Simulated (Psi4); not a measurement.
# B3LYP/cc-pVDZ run of C3H10Si (trimethylsilane)

Aim: the vertical ionisation energy of C3H10Si (trimethylsilane) at B3LYP/cc-pVDZ, from 2 runs. 

The calculation is run with Psi4 1.11.

## Step 1: The molecule

The species is C3H10Si (14 atoms), meant as a singlet with charge 0. As SMILES, `C[SiH](C)C`. The shape is that of a PBE0-D4/def2-TZVP optimisation.

Bond lengths: C1–Si2 1.874 Å, Si2–C3 1.874 Å, Si2–C4 1.874 Å, C1–H5 1.093 Å, C1–H6 1.093 Å, C1–H7 1.094 Å, Si2–H8 1.494 Å, C3–H9 1.094 Å, C3–H10 1.093 Å, C3–H11 1.093 Å, C4–H12 1.093 Å, C4–H13 1.094 Å, C4–H14 1.093 Å. Some angles: C1–Si2–C3 110.3°, C1–Si2–C4 110.3°, C3–Si2–C4 110.3°, C1–Si2–H8 108.6°, C3–Si2–H8 108.6°, C4–Si2–H8 108.6°, Si2–C1–H5 111.2°, Si2–C1–H6 111.1°, Si2–C1–H7 110.9°, Si2–C3–H9 110.9°.

## Step 2: A single-point energy at B3LYP/cc-pVDZ

File input.inp:

```
memory 1600 mb

molecule {
  0 1
  C
  Si 1 1.873599
  C 2 1.873551 1 110.33611
  C 2 1.873518 3 110.34071 1 122.18788
  H 1 1.092867 2 111.15067 4 58.89097
  H 1 1.092912 5 107.82447 2 -122.0578
  H 1 1.093627 5 107.83938 6 -116.20878
  H 2 1.494378 4 108.59178 1 118.90162
  H 3 1.093587 2 110.88281 8 179.99727
  H 3 1.092916 9 107.84062 2 121.89132
  H 3 1.092849 10 107.82801 9 -116.21731
  H 4 1.092841 2 111.15351 8 60.07465
  H 4 1.093655 12 107.84533 2 -121.73572
  H 4 1.092895 12 107.8272 13 -116.20474
  symmetry c1
  no_reorient
  no_com
}

set globals {
  basis cc-pVDZ
  reference rks
  puream true
  e_convergence 1e-09
  d_convergence 1e-08
  scf_type pk
  dft_radial_points 99
  dft_spherical_points 590
}

energy_value, wavefunction = energy('b3lyp', return_wfn=True)
oeprop(wavefunction, 'MULLIKEN_CHARGES', 'DIPOLE', 'MAYER_INDICES', title='B3LYP')
print_variables()
```

Started as:

```sh
$ psi4 input.inp input.out -n 1
```

input.out:

```text
[...]
  Running in c1 symmetry.
[...]
  Nuclear repulsion =  175.332639497885339
[...]
  Multiplicity = 1
[...]
  Nalpha       = 21
  Nbeta        = 21
[...]
    Number of basis functions: 110
[...]
   @RKS iter   1:  -409.27949348941320   -1.51589e-01   9.64080e-03 ADIIS/DIIS
[...]
   @RKS iter  11:  -409.87580950351855    3.97904e-13   7.79449e-10 DIIS
[...]
    Orbital Energies [Eh]
    ---------------------
    Doubly Occupied:
       1A    -66.117394     2A    -10.161561     3A    -10.161558
       4A    -10.161552     5A     -5.264069     6A     -3.622626
       7A     -3.622241     8A     -3.622241     9A     -0.714457
      10A     -0.678592    11A     -0.678580    12A     -0.474820
      13A     -0.417488    14A     -0.406773    15A     -0.406758
      16A     -0.389561    17A     -0.389546    18A     -0.379846
      19A     -0.305757    20A     -0.301389    21A     -0.301371
[...]
  @RKS Final Energy:  -409.87580950351855
   => Energetics <=
    Nuclear Repulsion Energy =            175.3326394978853386
    One-Electron Energy =                -909.5668829731789629
    Two-Electron Energy =                 357.4709468944585069
    DFT Exchange-Correlation Energy =     -33.1125129226834432
    Empirical Dispersion Energy =           0.0000000000000000
    VV10 Nonlocal Energy =                  0.0000000000000000
    Total Energy =                       -409.8758095035185534
[...]
 Multipole Moments:
 ------------------------------------------------------------------------------------
     Multipole            Electronic (a.u.)      Nuclear  (a.u.)        Total (a.u.)
 ------------------------------------------------------------------------------------
 L = 1.  Multiply by 2.5417464519 to convert [e a0] to [Debye]
 Dipole X            :          0.9068798           -1.1083672           -0.2014874
 Dipole Y            :          0.5007274           -0.6119285           -0.1112011
 Dipole Z            :          0.3486696           -0.4258737           -0.0772042
 Magnitude           :                                                    0.2427413
[...]
  Mulliken Charges: (a.u.)
   Center  Symbol    Alpha    Beta     Spin     Total
       1     C     3.07984  3.07984  0.00000 -0.15967
       2    SI     6.84508  6.84508  0.00000  0.30985
       3     C     3.07982  3.07982  0.00000 -0.15964
       4     C     3.07982  3.07982  0.00000 -0.15964
       5     H     0.48402  0.48402  0.00000  0.03196
       6     H     0.48401  0.48401  0.00000  0.03197
       7     H     0.48618  0.48618  0.00000  0.02763
       8     H     0.55282  0.55282  0.00000 -0.10565
       9     H     0.48618  0.48618  0.00000  0.02764
      10     H     0.48401  0.48401  0.00000  0.03198
      11     H     0.48401  0.48401  0.00000  0.03198
[...]
```

It took 29 s on 1 thread of AMD EPYC 9R45 (Zen 5), shared host; peak memory 0.67 GiB.

## Step 3: The doublet cation: energy and forces at UB3LYP/cc-pVDZ

File job.json:

```json
{
  "schema_name": "qcschema_input",
  "schema_version": 1,
  "molecule": {
    "schema_name": "qcschema_molecule",
    "schema_version": 2,
    "symbols": ["C", "Si", "C", "C", "H", "H", "H", "H", "H", "H", "H", "H", "H", "H"],
    "geometry": [-1.80808996, 2.0458175, -1.96229161, -0.64023921, -0.02759, 0.65932544, 2.34212656, 1.29276164, 2.03674682, -0.09694295, -3.31968188, -0.52458797, -3.5679919, 1.31751705, -2.7607009, -2.16543717, 3.96596822, -1.29087192, -0.41876331, 2.15674443, -3.48824545, -2.60687719, -0.11206076, 2.68416699, 3.83425431, 1.38611411, 0.61000359, 3.02696331, 0.11999761, 3.59274731, 2.04430572, 3.20138503, 2.76712596, -1.83076667, -4.12716186, -1.30353308, 1.3358474, -3.33971298, -2.01388113, 0.55161106, -4.56009811, 0.99399594],
    "molecular_charge": 1,
    "molecular_multiplicity": 2,
    "fix_symmetry": "c1"
  },
  "driver": "gradient",
  "model": {
    "method": "b3lyp",
    "basis": "cc-pVDZ"
  },
  "keywords": {
    "reference": "uks",
    "puream": true,
    "e_convergence": 1e-09,
    "d_convergence": 1e-08,
    "scf_type": "pk",
    "dft_radial_points": 99,
    "dft_spherical_points": 590,
    "maxiter": 200,
    "scf_properties": ["QUADRUPOLE", "WIBERG_LOWDIN_INDICES", "LOWDIN_CHARGES"]
  }
}
```

Started as:

```sh
$ psi4 --qcschema job.json -n 1 --memory 1600MB
```

stdout, shortened:

```text
[...]
  Running in c1 symmetry.
[...]
  Nuclear repulsion =  175.332631918618233
[...]
  Multiplicity = 2
[...]
  Nalpha       = 21
  Nbeta        = 20
[...]
    Number of basis functions: 110
[...]
   @UKS iter   1:  -408.93691795023233    1.90984e-01   9.18201e-03 DIIS/ADIIS
[...]
   @UKS iter  21:  -409.49313626671153   -6.93490e-12   5.07239e-09 DIIS
[...]
   @S^2 Observed:                7.546357618E-01
[...]
  @UKS Final Energy:  -409.49313626671153
   => Energetics <=
    Nuclear Repulsion Energy =            175.3326319186182332
    One-Electron Energy =                -899.9525282756106890
    Two-Electron Energy =                 347.9640287792329332
    DFT Exchange-Correlation Energy =     -32.8372686889519443
    Empirical Dispersion Energy =           0.0000000000000000
    VV10 Nonlocal Energy =                  0.0000000000000000
    Total Energy =                       -409.4931362667115309
[...]
 Multipole Moments:
[...]
  -Total Gradient:
     Atom            X                  Y                   Z
    ------   -----------------  -----------------  -----------------
       1       -0.001812495595    -0.030297913018     0.006247475770
       2        0.031235736598     0.009851293060    -0.000760140324
       3       -0.043496071473    -0.012360779171     0.005607916915
       4       -0.018892898116     0.023076052430    -0.008096543207
       5        0.010310019987     0.011379595922    -0.007126107632
       6        0.002410484814    -0.006262824782     0.000666557282
       7       -0.011485708637     0.001897526579     0.000036709553
       8        0.009390011188     0.003736109607     0.002813832456
       9       -0.004604978393    -0.000632648334     0.003150975003
      10        0.006610827220     0.015831102021    -0.003297889006
      11        0.014532971377    -0.009097436071     0.003362506561
      12        0.015748892224    -0.005638683737    -0.002531500074
[...]
```

Wall time 86 s (1 thread of AMD EPYC 9R45 (Zen 5), shared host); peak memory 0.67 GiB.

## Step 4: Results

Level: B3LYP/cc-pVDZ.

| quantity | value |
| --- | --- |
| singlet C3H10Si: total energy | -409.87581 Eh |
| singlet C3H10Si: dipole moment | 0.62 D |
| singlet C3H10Si: HOMO energy | -8.20 eV |
| singlet C3H10Si: LUMO energy | 1.43 eV |
| singlet C3H10Si: HOMO–LUMO gap | 9.63 eV |
| doublet cation: total energy | -409.49314 Eh |
| doublet cation: HOMO energy (highest over α and β) | -13.89 eV |
| doublet cation: LUMO energy (lowest over α and β) | -12.61 eV |
| doublet cation: ⟨S²⟩ | 0.755 |
| doublet cation: largest force on an atom | 2.343 eV/Å |
| vertical ionisation energy (to the doublet cation) | 10.413 eV |

What this shows: Removing an electron at fixed nuclei costs 10.41 eV (1005 kJ/mol). The negative HOMO energy of the first species, 8.20 eV, lies 2.21 eV below that difference. Mulliken charges (singlet C3H10Si) run from -0.16 on C1 to +0.31 on Si2.
